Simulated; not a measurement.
**IrRu5: what a guessed cell relaxes into**

The task: take a trial cell of IrRu5 to zero force and stress.

Method: DFT PBE, scalar-relativistic, plane waves, PAW.

### Step 1. The starting structure

The structure is orthorhombic, space group Pmmm (No. 47). Conventional cell: a = 2.673 Å, b = 3.781 Å, c = 8.020 Å, α = 90.00°, β = 90.00°, γ = 90.00°. Around Ru (site symmetry mm2) lie 8 Ru at 2.67 Å and 4 Ir at 2.67 Å. Around Ru (site symmetry mm2) lie 11 Ru at 2.67 Å and 1 Ir at 2.67 Å. Ru (site symmetry mmm) has 12 Ru at 2.67 Å in its first shell of neighbours. Ir (site symmetry mmm) has 10 Ru at 2.67 Å and 2 Ir at 2.67 Å in its first shell of neighbours.

Coordinates:

```cif
data_structure
_symmetry_space_group_name_H-M 'P 1'
_symmetry_Int_Tables_number 1
_cell_length_a 2.6735
_cell_length_b 3.7808
_cell_length_c 8.0204
_cell_angle_alpha 90.000
_cell_angle_beta 90.000
_cell_angle_gamma 90.000
_cell_volume 81.07
loop_
_atom_site_label
_atom_site_type_symbol
_atom_site_fract_x
_atom_site_fract_y
_atom_site_fract_z
_atom_site_occupancy
Ru1 Ru 0.50000 0.50000 0.16667 1
Ru2 Ru 0.00000 0.00000 0.33333 1
Ru3 Ru 0.50000 0.50000 0.50000 1
Ru4 Ru 0.00000 0.00000 0.66667 1
Ru5 Ru 0.50000 0.50000 0.83333 1
Ir1 Ir 0.00000 0.00000 0.00000 1
```

The start is an ordering of an alloy on its end members' structure types: elements ordered on the sites of the Ag type, Ru/Ir on Ag (Pmmm, No. 47).

### Step 2. The guess as it stands, on a coarse mesh

The input, input.yaml:

```yaml
crystal:
  lattice:
    - [2.67345358, 0.0, 0.0]
    - [0.0, 3.78083431, 0.0]
    - [0.0, 0.0, 8.02036074]
  atoms:
    - { symbol: Ru, position: [0.5, 0.5, 0.16666667] }
    - { symbol: Ru, position: [0.0, 0.0, 0.33333333] }
    - { symbol: Ru, position: [0.5, 0.5, 0.5] }
    - { symbol: Ru, position: [0.0, 0.0, 0.66666667] }
    - { symbol: Ru, position: [0.5, 0.5, 0.83333333] }
    - { symbol: Ir, position: [0.0, 0.0, 0.0] }
basis:
  ecutwfc: 420
kpoints:
  mp_grid: { grid: [6, 4, 2] }
hamiltonian:
  xc: pbe
scf:
  occupations: { method: gaussian, width: 0.1 }
  lower_state_search: "off"
output:
  forces: true
  stress: true
  eigenvalues: true
```

Launch:

```
> dft run input.yaml --threads 1 --pin off --max-ram 2560MiB --backend cpu --events-out ev --progress --plain --runs-dir out
```

The program printed, shortened:

```text
[...]
SCF converged after 7 iterations
Free energy (F): -41328.162952 eV
[...]
E sigma→0 (E₀):  -41328.146732 eV
Entropy (-TS):   -0.032439 eV (-5.407 meV/atom)
Fermi energy:    24.249143 eV
[...]
--- Forces (eV/Å), atoms counted from 1 ---
  atom   1  Ru     0.00000000     0.00000000     0.49662051
  atom   2  Ru     0.00000000     0.00000000     0.08906977
  atom   3  Ru    -0.00000000     0.00000000     0.00000000
  atom   4  Ru     0.00000000     0.00000000    -0.08906977
  atom   5  Ru     0.00000000     0.00000000    -0.49662051
  atom   6  Ir     0.00000000     0.00000000     0.00000000
[...]
--- Stress (GPa, compression-positive) ---
       13.428054       0.000000       0.000000
        0.000000       6.084779       0.000000
        0.000000       0.000000      13.808369
  P = ⅓ Tr σ = 11.1071 GPa (111.071 kbar)
--- Band table (eV; the first three rows and the last of 24) ---
[...]
```

It took 8.6 s on 1 thread of Intel Xeon at 2.50GHz (Skylake/Cascade Lake), shared host; peak memory 0.41 GiB.

From the probe: pressure 11.1 GPa, largest force 0.50 eV/Å, gap on this mesh none (metal). A cheap, loose relaxation comes first.

[end of part 1 of 3]
